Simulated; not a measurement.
# Ga3O2: what a guessed cell relaxes into, part 3 of 3

Where does this trial cell of Ga3O2 go when cell and atoms are let free?

DFT PBE, scalar-relativistic, plane waves, PAW. The steps go on from the part before.

### Step 5. Spin check on a coarse mesh

input.yaml

```yaml
crystal:
  lattice:
    - [3.0269368329, 0.0, 0.0]
    - [-1.5134684165, 2.621404193, 0.0]
    - [0.0, 0.0, 9.2311897891]
  atoms:
    - { symbol: Ga, position: [0.3333333333, 0.6666666667, 0.6319885996] }
    - { symbol: Ga, position: [0.0, 0.0, 0.0] }
    - { symbol: Ga, position: [0.6666666667, 0.3333333333, 0.3680114004] }
    - { symbol: O, position: [0.3333333333, 0.6666666667, 0.2674325714], spin: 1.0 }
    - { symbol: O, position: [0.6666666667, 0.3333333333, 0.7325674286], spin: 1.0 }
basis:
  ecutwfc: 420
kpoints:
  mp_grid: { grid: [6, 6, 2] }
hamiltonian:
  xc: pbe
scf:
  occupations: { method: gaussian, width: 0.1 }
  lower_state_search: "off"
output:
  forces: true
  stress: true
  eigenvalues: true
  populations: true
magnetization:
  spin_polarized: true
```

On the command line:

```
$ dft run input.yaml --threads 1 --pin off --max-ram 2560MiB --backend cpu --events-out ev --progress --plain --runs-dir out
```

The program printed, shortened:

```text
[...]
SCF converged after 28 iterations
Magnetization: 0.1815 μB (25.5907 up, 25.4093 down)
Absolute magnetization: 0.1825 μB (∫|ρ↑−ρ↓|, with the PAW one-centre terms)
Spin contamination: 0.0040 ħ² per cell (⟨S²⟩ above its minimum at these occupations)
[...]
       -0.000000       0.103669       0.000000
       -0.000000       0.000000       0.820321
  P = ⅓ Tr σ = 0.3426 GPa (3.426 kbar)
--- Band table (eV; the first three rows and the last of 28) ---
[...]
--- Löwdin populations: 5 sites ---
  site symbol       q [e]    m [muB]
     0     Ga     12.4381     0.0062
     1     Ga     12.7639     0.1524
     2     Ga     12.4381     0.0062
     3      O      6.6138     0.0062
     4      O      6.6138     0.0062
  spilling = 0.002596 (of n_electrons = 51.000000)
```

Wall time 10 s (1 thread of Intel Xeon Platinum 8259CL at 2.50GHz (Skylake/Cascade Lake), shared host); peak memory 0.4 GiB.

Per atom:

```csv
atom,moment in the atom's sphere (μB),Löwdin electrons
Ga1,0.00,12.44
Ga2,0.09,12.76
Ga3,0.00,12.44
O4,0.01,6.61
O5,0.01,6.61
```

The same cell is solved with trial moments on O. The largest site moment that stays is 0.09 μB and the cell's total 0.18 μB. The workflow keeps spin only above 0.25 μB on a site, so the next run goes without spin.

### Step 6. Relaxation on the finer mesh

The end of the coarse run is made exact in the group found at a tolerance of 0.06 Å and reduced to its primitive cell.

input.yaml

```yaml
crystal:
  lattice:
    - [3.0269368329, 0.0, 0.0]
    - [-1.5134684165, 2.621404193, 0.0]
    - [0.0, 0.0, 9.2311897891]
  atoms:
    - { symbol: Ga, position: [0.3333333333, 0.6666666667, 0.6319885996] }
    - { symbol: Ga, position: [0.0, 0.0, 0.0] }
    - { symbol: Ga, position: [0.6666666667, 0.3333333333, 0.3680114004] }
    - { symbol: O, position: [0.3333333333, 0.6666666667, 0.2674325714] }
    - { symbol: O, position: [0.6666666667, 0.3333333333, 0.7325674286] }
basis:
  ecutwfc: 420
kpoints:
  mp_grid: { grid: [12, 12, 4] }
hamiltonian:
  xc: pbe
scf:
  occupations: { method: gaussian, width: 0.1 }
output:
  forces: true
  stress: true
  eigenvalues: true
relax:
  adjacent_minimum: "off"
  f_tol: 0.01
  max_steps: 80
  cell: { stress_tol: 0.05 }
```

On the command line:

```
$ dft run input.yaml --threads 1 --pin off --max-ram 2560MiB --backend cpu --events-out ev --progress --plain --runs-dir out
```

The program printed:

```text
Warning: RAYON_NUM_THREADS=1 ignored (pool sized by the plan → 1); use --threads N
Engine: dft, x86_64-unknown-linux-gnu
Pseudopotentials: kind: paw
Pseudopotential: Ga, paw, valence charge 13, recommended cutoff 420 eV (normal), Ga.paw
Pseudopotential: O, paw, valence charge 6, recommended cutoff 420 eV (normal), O.paw
Functional definition: PBE
  parameter kappa = 0.804
  parameter beta = 0.06672455060314922
  exchange = pbe_x(kappa = kappa, mu = beta*pi^2/3)
  correlation = pbe_c(beta = beta)
Crystal: 5 atoms, lattice volume = 73.248 Å³
Basis set: ecut = 420 eV, 1423 PW (Γ), exchange–correlation on 48×48×128 points (8 copies of the dense FFT grid, shifted against one another)
Bands: 31, of which v1, the nominal top of the filled ones, is band 26 counted from 1 (25 counted from 0)
Symmetry: 12 space group operations
Space group: P-3m1 (ITA 164), of the structure as read, at distance tolerance 4.2e-5 Å
k-points: 69 of 576
Non-local potential: Ga, projectors of the file, l = 0: 2, l = 1: 2, l = 2: 3, l = 3: 1
Non-local potential: O, projectors of the file, l = 0: 2, l = 1: 2, l = 2: 1
PAW form: soft (Blöchl's): semilocal exchange-correlation on the pseudo side does not see the compensation charge
PAW one-centre angular grid: Ga, 590 points (default); XC on 64 Gauss nodes
PAW one-centre angular grid: O, 110 points (default); XC on 64 Gauss nodes
Initial density: superposition of atomic densities (neutral atoms: chi_scale 0, normalization atom), corrected by the library's trained network
Initial wavefunctions: pseudopotential atomic-orbital guess
Functional: x = pbe(κ = 0.804, μ = 0.2195149727645171), c = pbe(β = 0.06672455060314922)
SCF iter   1: F=—  HF=-12483.512285 eV  |F-HF|=—  |Δ(HF+E_count)|=         —  Δρ=9.58e-3  dr2=5.97e-1  ethr=1.77e-3  ⟨swp⟩=5.6  Hψ=7972  notcnv=0
preconditioner: auto → Kerker (q_TF=auto, 2.569 Å⁻¹)  [metal: Δε(μ)=0.044 eV  Ē_g=15.707 eV  σ=0.100 eV  W_gap=0.24  n_scr=24 (ndim 8)  ℏωp=31.0 eV  f_vac=0.003  D(μ)=1.66/eV (n_scr^D=4)]
SCF iter   2: F=—  HF=-12483.474371 eV  |F-HF|=—  |Δ(HF+E_count)|=   3.79e-2  Δρ=4.78e-3  dr2=2.18e-1  ethr=1.17e-3  ⟨swp⟩=1.2  Hψ=2702  notcnv=0  defer=3
SCF iter   3: F=—  HF=-12483.455362 eV  |F-HF|=—  |Δ(HF+E_count)|=   1.90e-2  Δρ=3.47e-3  dr2=3.72e-2  ethr=4.27e-4  ⟨swp⟩=1.1  Hψ=2077  notcnv=0  defer=3
SCF iter   4: F=—  HF=-12483.449967 eV  |F-HF|=—  |Δ(HF+E_count)|=   5.40e-3  Δρ=1.03e-3  dr2=2.93e-3  ethr=7.29e-5  ⟨swp⟩=1.1  Hψ=2104  notcnv=0  defer=4
SCF iter   5: F=—  HF=-12483.449599 eV  |F-HF|=—  |Δ(HF+E_count)|=   3.68e-4  Δρ=5.43e-4  dr2=2.24e-4  ethr=5.75e-6  ⟨swp⟩=2.0  Hψ=3189  notcnv=0  defer=24
SCF iter   6: F=—  HF=-12483.449557 eV  |F-HF|=—  |Δ(HF+E_count)|=   4.12e-5  Δρ=2.75e-4  dr2=1.77e-4  ethr=4.39e-7  ⟨swp⟩=2.7  Hψ=4024  notcnv=0  defer=26
SCF iter   7: F=—  HF=-12483.449554 eV  |F-HF|=—  |Δ(HF+E_count)|=   2.94e-6  Δρ=1.14e-4  dr2=7.48e-5  ethr=3.48e-7  ⟨swp⟩=2.0  Hψ=3033  notcnv=0  defer=27
SCF iter   8: F=—  HF=-12483.449509 eV  |F-HF|=—  |Δ(HF+E_count)|=   4.54e-5  Δρ=3.15e-5  dr2=5.59e-6  ethr=1.47e-7  ⟨swp⟩=1.0  Hψ=2112  notcnv=0  defer=42
SCF iter   9: F=—  HF=-12483.449509 eV  |F-HF|=—  |Δ(HF+E_count)|=   4.54e-7  Δρ=1.21e-5  dr2=1.52e-7  ethr=1.10e-8  ⟨swp⟩=1.2  Hψ=2087  notcnv=0  defer=42
SCF iter  10: F=-12483.449509 eV  HF=-12483.449509 eV  |F-HF|=1.86e-8  |Δ(HF+E_count)|=   3.80e-8  Δρ=3.58e-6  dr2=1.70e-8  ethr=1.96e-10  ⟨swp⟩=6.9  Hψ=8803  notcnv=0
SCF 1 converged in 10 iterations: F = -12483.449509 eV  dr2 = 1.70e-8
relax step   1: F+E_penalty+E_count = -12483.44950857 eV  Δ(F+E_penalty+E_count) = +0.000e0 eV  max|allowed force component| = 1.217e-1 eV/Å  Δτ_max = 0.0000 Å  P = -0.398 GPa  Ω = 73.248 Å³  (10 SCF iters, dr2 threshold 1.00e-7 eV, accepted)
Crystal: 5 atoms, lattice volume = 73.436 Å³
Basis set: ecut = 420 eV, 1387 PW (Γ), exchange–correlation on 48×48×128 points (8 copies of the dense FFT grid, shifted against one another)
Initial density: handed on by an earlier stage of this run
Initial wavefunctions: those handed on with the density
iter 1 solved again at ethr=1.53e-4 eV; its pass at ethr=3.10e-3 eV (dr2=7.78e-2 eV) is discarded
SCF iter   1: F=—  HF=-12483.457731 eV  |F-HF|=—  |Δ(HF+E_count)|=         —  Δρ=1.21e-2  dr2=7.34e-2  ethr=1.53e-4  ⟨swp⟩=1.0  Hψ=10537  notcnv=0
preconditioner: auto → Kerker (q_TF=auto, 2.567 Å⁻¹)  [metal: Δε(μ)=0.017 eV  Ē_g=15.733 eV  σ=0.100 eV  W_gap=0.09  n_scr=24 (ndim 8)  ℏωp=30.9 eV  f_vac=0.006  D(μ)=1.18/eV (n_scr^D=4)]
SCF iter   2: F=—  HF=-12483.448729 eV  |F-HF|=—  |Δ(HF+E_count)|=   9.00e-3  Δρ=6.12e-3  dr2=2.99e-2  ethr=1.44e-4  ⟨swp⟩=1.5  Hψ=2222  notcnv=0
SCF iter   3: F=—  HF=-12483.446045 eV  |F-HF|=—  |Δ(HF+E_count)|=   2.68e-3  Δρ=1.49e-3  dr2=4.14e-3  ethr=5.87e-5  ⟨swp⟩=2.5  Hψ=3751  notcnv=0
SCF iter   4: F=—  HF=-12483.445545 eV  |F-HF|=—  |Δ(HF+E_count)|=   4.99e-4  Δρ=5.95e-4  dr2=8.22e-4  ethr=8.12e-6  ⟨swp⟩=2.0  Hψ=3728  notcnv=0
SCF iter   5: F=—  HF=-12483.445434 eV  |F-HF|=—  |Δ(HF+E_count)|=   1.11e-4  Δρ=2.14e-4  dr2=1.19e-4  ethr=1.61e-6  ⟨swp⟩=2.5  Hψ=3401  notcnv=0
SCF iter   6: F=—  HF=-12483.445467 eV  |F-HF|=—  |Δ(HF+E_count)|=   3.28e-5  Δρ=1.29e-4  dr2=2.04e-5  ethr=2.34e-7  ⟨swp⟩=2.4  Hψ=3912  notcnv=0
SCF iter   7: F=—  HF=-12483.445466 eV  |F-HF|=—  |Δ(HF+E_count)|=   6.17e-7  Δρ=4.09e-5  dr2=1.90e-6  ethr=4.01e-8  ⟨swp⟩=2.0  Hψ=3760  notcnv=0
SCF iter   8: F=-12483.445466 eV  HF=-12483.445466 eV  |F-HF|=1.30e-7  |Δ(HF+E_count)|=   1.82e-7  Δρ=1.20e-5  dr2=2.33e-7  ethr=9.80e-10  ⟨swp⟩=5.7  Hψ=9430  notcnv=0
SCF 2 converged in 8 iterations: F = -12483.445466 eV  dr2 = 2.33e-7
relax step   2: F+E_penalty+E_count = -12483.44546630 eV  Δ(F+E_penalty+E_count) = +4.042e-3 eV  max|allowed force component| = 3.179e-1 eV/Å  Δτ_max = 0.0614 Å  P = +0.054 GPa  Ω = 73.436 Å³  energy of the carried Pulay correction = -4.667e-4 eV  (8 SCF iters, dr2 threshold 5.00e-7 eV, rejected (line search))
Crystal: 5 atoms, lattice volume = 73.254 Å³
Basis set: ecut = 420 eV, 1399 PW (Γ), exchange–correlation on 48×48×128 points (8 copies of the dense FFT grid, shifted against one another)
iter 1 solved again at ethr=8.13e-5 eV; its pass at ethr=3.10e-3 eV (dr2=4.15e-2 eV) is discarded
SCF iter   1: F=—  HF=-12483.463052 eV  |F-HF|=—  |Δ(HF+E_count)|=         —  Δρ=8.77e-3  dr2=4.37e-2  ethr=8.13e-5  ⟨swp⟩=1.0  Hψ=9076  notcnv=0
preconditioner: auto → Resta (q_TF=auto, 2.569 Å⁻¹)  ε∞=4.8  [insulator: Δε(μ)=0.164 eV  Ē_g=15.791 eV  σ=0.100 eV  W_gap=0.63  n_scr=24 (ndim 8)  ℏωp=31.0 eV  f_vac=0.001  D(μ)=0.93/eV (n_scr^D=4)  ε∞_Penn≈4.8]
SCF iter   2: F=—  HF=-12483.456428 eV  |F-HF|=—  |Δ(HF+E_count)|=   6.62e-3  Δρ=4.14e-3  dr2=3.80e-3  ethr=8.13e-5  ⟨swp⟩=1.2  Hψ=2153  notcnv=0
SCF iter   3: F=—  HF=-12483.455978 eV  |F-HF|=—  |Δ(HF+E_count)|=   4.50e-4  Δρ=1.03e-3  dr2=5.57e-4  ethr=7.46e-6  ⟨swp⟩=2.1  Hψ=3561  notcnv=0
SCF iter   4: F=—  HF=-12483.456074 eV  |F-HF|=—  |Δ(HF+E_count)|=   9.56e-5  Δρ=2.78e-4  dr2=3.08e-5  ethr=1.09e-6  ⟨swp⟩=2.2  Hψ=3793  notcnv=0
SCF iter   5: F=—  HF=-12483.456096 eV  |F-HF|=—  |Δ(HF+E_count)|=   2.27e-5  Δρ=1.05e-4  dr2=6.67e-6  ethr=6.04e-8  ⟨swp⟩=2.0  Hψ=3865  notcnv=0
SCF iter   6: F=—  HF=-12483.456096 eV  |F-HF|=—  |Δ(HF+E_count)|=   7.73e-7  Δρ=3.37e-5  dr2=9.02e-7  ethr=1.31e-8  ⟨swp⟩=2.0  Hψ=3752  notcnv=0
SCF iter   7: F=—  HF=-12483.456097 eV  |F-HF|=—  |Δ(HF+E_count)|=   1.55e-6  Δρ=1.14e-5  dr2=1.01e-7  ethr=1.77e-9  ⟨swp⟩=2.1  Hψ=3446  notcnv=0
SCF iter   8: F=—  HF=-12483.456097 eV  |F-HF|=—  |Δ(HF+E_count)|=   8.56e-8  Δρ=7.07e-6  dr2=2.61e-8  ethr=1.98e-10  ⟨swp⟩=2.0  Hψ=3750  notcnv=0
SCF iter   9: F=—  HF=-12483.456097 eV  |F-HF|=—  |Δ(HF+E_count)|=   2.43e-8  Δρ=1.86e-6  dr2=2.15e-9  ethr=5.12e-11  ⟨swp⟩=2.0  Hψ=3680  notcnv=0
SCF iter  10: F=—  HF=-12483.456097 eV  |F-HF|=—  |Δ(HF+E_count)|=   1.05e-9  Δρ=3.99e-7  dr2=1.31e-10  ethr=4.22e-12  ⟨swp⟩=2.1  Hψ=3399  notcnv=0
SCF iter  11: F=-12483.456097 eV  HF=-12483.456097 eV  |F-HF|=1.82e-12  |Δ(HF+E_count)|=  7.82e-11  Δρ=1.07e-7  dr2=1.69e-11  ethr=1.00e-12  ⟨swp⟩=4.1  Hψ=7674  notcnv=0
the search or the solves at the SCF's close seem to have found levels that the self-consistency loop had missed (the run counts 1). By its estimate they hold under 1e-12 electrons; where the run keeps them, the occupations were computed again with them
SCF 3 converged in 11 iterations: F = -12483.456097 eV  dr2 = 1.69e-11
relax step   3: F+E_penalty+E_count = -12483.45609716 eV  Δ(F+E_penalty+E_count) = -6.589e-3 eV  max|allowed force component| = 6.108e-2 eV/Å  Δτ_max = 0.0173 Å  P = -0.240 GPa  Ω = 73.254 Å³  energy of the carried Pulay correction = -1.460e-5 eV  (11 SCF iters, accepted)
[... 10 lines left out ...]
relax step   4: F+E_penalty+E_count = -12483.45674597 eV  Δ(F+E_penalty+E_count) = -6.488e-4 eV  max|allowed force component| = 6.142e-2 eV/Å  Δτ_max = 0.0127 Å  P = -0.178 GPa  Ω = 73.422 Å³  energy of the carried Pulay correction = -4.323e-4 eV  (6 SCF iters, dr2 threshold 4.11e-7 eV, accepted)
[... 11 lines left out ...]
relax step   5: F+E_penalty+E_count = -12483.45715960 eV  Δ(F+E_penalty+E_count) = -4.136e-4 eV  max|allowed force component| = 3.023e-2 eV/Å  Δτ_max = 0.0075 Å  P = +0.287 GPa  Ω = 73.371 Å³  energy of the carried Pulay correction = -3.059e-4 eV  (7 SCF iters, dr2 threshold 2.36e-7 eV, accepted)
[... 11 lines left out ...]
relax step   6: F+E_penalty+E_count = -12483.45685583 eV  Δ(F+E_penalty+E_count) = +3.038e-4 eV  max|allowed force component| = 6.933e-4 eV/Å  Δτ_max = 0.0008 Å  P = +0.001 GPa  Ω = 73.574 Å³  energy of the carried Pulay correction = -8.082e-4 eV  (6 SCF iters, dr2 threshold 2.18e-7 eV, accepted)
[... 10 lines left out ...]
relax step   7: F+E_penalty+E_count = -12483.45802592 eV  Δ(F+E_penalty+E_count) = -1.170e-3 eV  max|allowed force component| = 5.274e-4 eV/Å  Δτ_max = 0.0000 Å  P = +0.023 GPa  Ω = 73.574 Å³  stress off target by 1.15e-1 GPa  SCF on the basis re-selected at this cell (its energy is not comparable with the rows above)  (6 SCF iters)
[... 12 lines left out ...]
relax step   8: F+E_penalty+E_count = -12483.45785748 eV  Δ(F+E_penalty+E_count) = +1.684e-4 eV  max|allowed force component| = 8.362e-4 eV/Å  Δτ_max = 0.0019 Å  P = +0.004 GPa  Ω = 73.654 Å³  energy of the carried Pulay correction = -2.105e-4 eV  (6 SCF iters, dr2 threshold 3.33e-8 eV, accepted)
iter 1 solved again at ethr=7.24e-8 eV; its pass at ethr=3.10e-3 eV (dr2=3.69e-5 eV) is discarded
SCF iter   1: F=—  HF=-12483.457920 eV  |F-HF|=—  |Δ(HF+E_count)|=         —  Δρ=1.45e-4  dr2=3.33e-7  ethr=7.24e-8  ⟨swp⟩=3.0  Hψ=13757  notcnv=0
preconditioner: auto → Resta (q_TF=auto, 2.566 Å⁻¹)  ε∞=4.8  [insulator: Δε(μ)=0.175 eV  Ē_g=15.759 eV  σ=0.100 eV  W_gap=0.57  n_scr=24 (ndim 8)  ℏωp=30.9 eV  f_vac=0.003  D(μ)=0.82/eV (n_scr^D=4)  ε∞_Penn≈4.8]
SCF iter   2: F=—  HF=-12483.458072 eV  |F-HF|=—  |Δ(HF+E_count)|=   1.52e-4  Δρ=7.35e-5  dr2=8.59e-8  ethr=6.53e-10  ⟨swp⟩=2.0  Hψ=2868  notcnv=0
SCF iter   3: F=—  HF=-12483.458114 eV  |F-HF|=—  |Δ(HF+E_count)|=   4.21e-5  Δρ=1.84e-6  dr2=6.60e-10  ethr=1.68e-10  ⟨swp⟩=2.0  Hψ=2585  notcnv=0
SCF iter   4: F=—  HF=-12483.458114 eV  |F-HF|=—  |Δ(HF+E_count)|=   1.48e-8  Δρ=4.09e-7  dr2=1.02e-10  ethr=1.29e-12  ⟨swp⟩=2.0  Hψ=3866  notcnv=0
iter 5 did not close the SCF: its close was put off for the readings that it lacked (scf_convergence_deferred on its scf_iter line)
SCF iter   5: F=-12483.458114 eV  HF=-12483.458114 eV  |F-HF|=2.55e-11  |Δ(HF+E_count)|=  4.00e-11  Δρ=1.61e-7  dr2=2.70e-11  ethr=1.00e-12  ⟨swp⟩=1.2  Hψ=2433  notcnv=0
SCF iter   6: F=-12483.458114 eV  HF=-12483.458114 eV  |F-HF|=0.00e0  |Δ(HF+E_count)|=  2.91e-11  Δρ=6.11e-8  dr2=4.58e-12  ethr=1.00e-12  ⟨swp⟩=2.9  Hψ=7198  notcnv=0
SCF 9 converged in 6 iterations: F = -12483.458114 eV  dr2 = 4.58e-12
relax step   9: F+E_penalty+E_count = -12483.45811428 eV  Δ(F+E_penalty+E_count) = -2.568e-4 eV  max|allowed force component| = 8.403e-4 eV/Å  Δτ_max = 0.0000 Å  P = +0.005 GPa  Ω = 73.654 Å³  stress off target by 1.61e-2 GPa  SCF on the basis re-selected at this cell (its energy is not comparable with the rows above)  (6 SCF iters)
basis re-selected at this cell: Δ(F+E_penalty+E_count) = -2.568e-4 eV, ΔP = +0.002 GPa vs the last step (what re-selecting the basis moved, of the pressure what is left beyond the Pulay correction that the steps carried, after the strain that the cell walked since its last selection, with what the two solves' SCF thresholds leave and, on support functions, any second-order correction that the steps lacked; it is no measure of the basis error at this ecutwfc). This SCF's stress stands 1.61e-2 GPa from its target on what of the cell is left free (relax.cell.stress_tol is 5.00e-2 GPa) and its largest allowed force component is 8.40e-4 eV/Å (relax.f_tol is 1.00e-2 eV/Å): within both
SCF converged after 6 iterations
Free energy (F): -12483.458114 eV
Harris-Foulkes:  -12483.458114 eV  (|F-HF|=0.00e0)
Internal energy: -12483.454017 eV  (E = F + TS)
E sigma→0 (E₀):  -12483.456066 eV
Entropy (-TS):   -0.004098 eV (-0.820 meV/atom)
Fermi energy:    8.955285 eV
--- Per-component energies (eV) ---
  E_band       = -156.337193
  E_kinetic    = 692.873906
  E_local      = -6623.500451  (includes V_loc(G=0)·N_el)
  E_nonlocal   = 1373.864244
  E_hartree    = 3034.563654
  E_xc         = -352.389504
  E_vxc        = -358.911946  (∫ρ·V_xc dr)
  E_paw        = -6285.143393  (= ΣΔE_a)
  E_vpaw       = -1309.794972  (= ΣTr[D̂ρ^β])
  E_aug_tail   = 0.004667  (compensation charges beyond the density's cutoff)
  E_ewald      = -4323.727140
  E_smearing   = -0.004098  (= −TS)
  E_closure    = -0.000000  (closes the sum)
  Σ components = -12483.458114   (vs F -12483.458114, Δ=0.00e0)
--- Forces (eV/Å), atoms counted from 1 ---
  atom   1  Ga     0.00000000    -0.00000000    -0.00066260
  atom   2  Ga     0.00000000     0.00000000     0.00000000
  atom   3  Ga    -0.00000000     0.00000000     0.00066260
  atom   4  O      0.00000000    -0.00000000     0.00084027
  atom   5  O     -0.00000000     0.00000000    -0.00084027
  max |Σ_I F_I| component: 1.16e-18 eV/Å
--- Stress (GPa, compression-positive) ---
       -0.000006      -0.000000       0.000000
       -0.000000      -0.000006      -0.000000
        0.000000      -0.000000       0.016062
  P = ⅓ Tr σ = 0.0054 GPa (0.054 kbar)
--- Band table (eV; the first three rows and the last of 69) ---
  k-point 0: bands = ["-11.2836", "-11.2226", "-6.3896", "-6.3896", "-6.3531", "-6.3531", "-6.2493", "-6.2360", "-6.1727", "-6.1727", "-6.1554", "-6.0805", "-6.0805", "-6.0212", "-6.0212", "-5.9774", "-5.9774", "-0.4339", "0.9231", "2.8633", "5.6151", "5.6151", "5.6361", "5.6361", "6.5887", "7.7096", "11.4337", "12.0073", "16.5120", "18.9806", "18.9806"]
  k-point 1: bands = ["-11.2813", "-11.2249", "-6.3896", "-6.3896", "-6.3531", "-6.3531", "-6.2528", "-6.2329", "-6.1727", "-6.1727", "-6.1552", "-6.0806", "-6.0806", "-6.0212", "-6.0212", "-5.9774", "-5.9774", "-0.3321", "0.6644", "3.2078", "5.6146", "5.6146", "5.6365", "5.6365", "5.9664", "8.3942", "10.6877", "12.6375", "16.1816", "18.9237", "18.9237"]
  k-point 2: bands = ["-11.2788", "-11.2275", "-6.3896", "-6.3896", "-6.3531", "-6.3531", "-6.2555", "-6.2306", "-6.1726", "-6.1726", "-6.1550", "-6.0807", "-6.0807", "-6.0212", "-6.0212", "-5.9774", "-5.9774", "-0.1723", "0.3801", "3.5918", "5.4570", "5.6143", "5.6143", "5.6370", "5.6370", "9.1279", "9.9679", "13.0382", "15.8548", "18.8812", "18.8812"]
  k-point 68: bands = ["-10.5366", "-10.5366", "-6.3819", "-6.2403", "-6.2403", "-6.2392", "-6.1938", "-6.1666", "-6.0712", "-6.0712", "-6.0486", "-6.0486", "-6.0148", "-5.9545", "-5.9545", "-5.5550", "-5.5550", "1.5322", "1.5322", "2.5095", "2.8208", "4.3980", "4.3980", "6.8871", "8.4111", "8.4111", "9.5902", "9.5902", "10.0233", "13.6499", "14.1651"]
--- Relaxed structure (7 steps of the walk, 6 accepted, 2 SCFs on fresh bases) ---
  F+E_penalty+E_count = -12483.45811428 eV   max|allowed force component| = 8.403e-4 eV/Å   (the final SCF, on the basis selected at the relaxed cell)
  cell:  # Å, volume = 73.6543 Å³
    - [3.0113096682193206, 2.8718580237547844e-11, 7.338061265094557e-33]
    - [-1.505654834134531, 2.6078706713252617, -3.186376394372908e-33]
    - [2.2378741269085898e-32, 1.699651235626777e-33, 9.378997216042364]
  atoms:
    - { symbol: Ga, position: [0.3333333333333333, 0.6666666666666665, 0.629213899691419] }
    - { symbol: Ga, position: [5.3783333941402075e-36, -1.469388009349865e-35, -1.1275188890765523e-19] }
    - { symbol: Ga, position: [0.6666666666666665, 0.3333333333333332, 0.37078610030858106] }
    - { symbol: O, position: [0.3333333333333333, 0.6666666666666665, 0.2714156497882878] }
    - { symbol: O, position: [0.6666666666666665, 0.3333333333333332, 0.7285843502117122] }
```

Run time: 76 s. Hardware: 1 thread of Intel Xeon Platinum 8259CL at 2.50GHz (Skylake/Cascade Lake), shared host; peak memory 0.47 GiB.

The steps of the relaxation:

| step | E - E(step 1) (eV/cell) | largest force component (eV/Å) | pressure (GPa) | volume (Å³) |
| --- | --- | --- | --- | --- |
| 1 | 0.0000 | 0.1217 | -0.40 | 73.25 |
| 2 | 0.0040 | 0.3179 | 0.05 | 73.44 |
| 3 | -0.0066 | 0.0611 | -0.24 | 73.25 |
| 4 | -0.0072 | 0.0614 | -0.18 | 73.42 |
| 5 | -0.0077 | 0.0302 | 0.29 | 73.37 |
| 6 | -0.0073 | 0.0007 | 0.00 | 73.57 |
| 7 | -0.0085 | 0.0005 | 0.02 | 73.57 |
| 8 | -0.0083 | 0.0008 | 0.00 | 73.65 |
| 9 | -0.0086 | 0.0008 | 0.01 | 73.65 |

Step 1 is the start. Steps 7, 9 each repeat the geometry before them on a plane-wave basis chosen anew, so the energy can jump there without any move. Step 2 was tried and not accepted.

|  | before | after | change |
| --- | --- | --- | --- |
| a (Å) | 3.027 | 3.011 | -0.5 % |
| b (Å) | 3.027 | 3.011 | -0.5 % |
| c (Å) | 9.231 | 9.379 | +1.6 % |
| volume (Å³/atom) | 14.65 | 14.73 | +0.6 % |
| shortest distance (Å) | 1.979 | 1.973 | -0.3 % |
| space group (0.01 Å) | P-3m1 | P-3m1 | same |

Forces and stress were held to the start's 12 operations: a distortion of lower symmetry was not tested.

### Step 7. What came out

This closing draws on all 3 parts. Changes of volume or cell count from the first structure of part 1.

| quantity | value |
| --- | --- |
| symmetry at the end (tolerance 0.05 Å) | space group P-3m1 (No. 164) |
| conventional cell | a = 3.011 Å, b = 3.011 Å, c = 9.379 Å, α = 90.00°, β = 90.00°, γ = 120.00° |
| volume | 14.73 Å³/atom |
| energy over the elements (uncorrected; H, N, O, F and Cl as molecules) | -0.89 eV/atom |
| gap on the mesh | none (metal) |

What this shows: The space group P-3m1 (No. 164) is kept, and the volume per atom shrinks by 19.5 % from the first guess. It lies below the elements, which doesn't yet make it stable: competing phases were not computed in this session. No finished test with a distortion of lower symmetry is shown, so the end may be a saddle point. Some metallic runs here have no spin polarisation while others do, so their energies compare only roughly. Other magnetic orders were not searched.
